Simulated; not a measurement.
# Tb3Si2F: what a guessed cell relaxes into

The task: take a trial cell of Tb3Si2F to zero force and stress.

Method: DFT PBE, scalar-relativistic, plane waves, PAW; 4f electrons in the core of a trivalent norm-conserving potential.

## (1) The system as given

The structure is hexagonal, space group P6/mmm (No. 191). Conventional cell: a = 4.314 Å, b = 4.314 Å, c = 8.510 Å, α = 90.00°, β = 90.00°, γ = 120.00°. Around Tb (site symmetry 6mm) lie 1 F at 1.53 Å. Tb (site symmetry 6/mmm) is surrounded by 6 Si at 2.49 Å and 2 Tb at 2.72 Å. Si (site symmetry -6m2) is surrounded by 3 Si at 2.49 Å and 3 Tb at 2.49 Å. F (site symmetry 6/mmm) is surrounded by 2 Tb at 1.53 Å.

Structure file:

```cif
data_structure
_symmetry_space_group_name_H-M 'P 1'
_symmetry_Int_Tables_number 1
_cell_length_a 4.3138
_cell_length_b 4.3138
_cell_length_c 8.5104
_cell_angle_alpha 90.000
_cell_angle_beta 90.000
_cell_angle_gamma 120.000
_cell_volume 137.15
loop_
_atom_site_label
_atom_site_type_symbol
_atom_site_fract_x
_atom_site_fract_y
_atom_site_fract_z
_atom_site_occupancy
Tb1 Tb 0.00000 0.00000 0.17981 1
Tb2 Tb 0.00000 0.00000 0.82019 1
Tb3 Tb 0.00000 0.00000 0.50000 1
Si1 Si 0.33333 0.66667 0.50000 1
Si2 Si 0.66667 0.33333 0.50000 1
F1 F 0.00000 0.00000 0.00000 1
```

A structure generator made this guess: random cell by space group and Wyckoff sites (P6/mmm, No. 191). Lengths come from tabulated atomic sizes and are only a guess.

## (2) A first look at the guess

input.yaml reads:

```yaml
crystal:
  lattice:
    - [4.31378293, 0.0, 0.0]
    - [-2.15689147, 3.7358456, 0.0]
    - [0.0, 0.0, 8.51039345]
  atoms:
    - { symbol: Tb, position: [0.0, 0.0, 0.17980963] }
    - { symbol: Tb, position: [0.0, 0.0, 0.82019037] }
    - { symbol: Tb, position: [0.0, 0.0, 0.5] }
    - { symbol: Si, position: [0.33333333, 0.66666667, 0.5] }
    - { symbol: Si, position: [0.66666667, 0.33333333, 0.5] }
    - { symbol: F, position: [0.0, 0.0, 0.0] }
basis:
  ecutwfc: 690
kpoints:
  mp_grid: { grid: [6, 6, 2] }
hamiltonian:
  xc: pbe
  pseudopotentials:
    kind: paw
    paw: { Tb: "pseudopotentials/pbe/nc/lanthanide_3plus/Tb.nc.paw" }
scf:
  occupations: { method: gaussian, width: 0.1 }
  lower_state_search: "off"
output:
  forces: true
  stress: true
  eigenvalues: true
```

Launch:

```console
dft run input.yaml --threads 1 --pin off --max-ram 2560MiB --backend cpu --events-out ev --progress --plain --runs-dir out
```

Log, shortened:

```text
[...]
SCF converged after 11 iterations
Free energy (F): -5544.225761 eV
[...]
E sigma→0 (E₀):  -5544.206708 eV
Entropy (-TS):   -0.038106 eV (-6.351 meV/atom)
Fermi energy:    10.036583 eV
[...]
--- Forces (eV/Å), atoms counted from 1 ---
  atom   1  Tb     0.00000000    -0.00000000    32.75152059
  atom   2  Tb     0.00000000     0.00000000   -32.75152059
  atom   3  Tb     0.00000000     0.00000000     0.00000000
  atom   4  Si    -0.00000000     0.00000000     0.00000000
  atom   5  Si     0.00000000    -0.00000000     0.00000000
  atom   6  F      0.00000000    -0.00000000     0.00000000
[...]
--- Stress (GPa, compression-positive) ---
       15.932398      -0.000000       0.000000
       -0.000000      15.932398       0.000000
        0.000000       0.000000     123.693636
  P = ⅓ Tr σ = 51.8528 GPa (518.528 kbar)
--- Band table (eV; the first three rows and the last of 14) ---
[...]
```

Run time: 22 s. Hardware: 1 thread of Intel Xeon at 2.50GHz (Skylake/Cascade Lake), shared host; peak memory 0.47 GiB.

Read-out: pressure 51.9 GPa, largest force 32.75 eV/Å, gap on this mesh none (metal). A guess like this is first relaxed loosely on the coarse mesh.

(Part 1 of 3 ends here.)
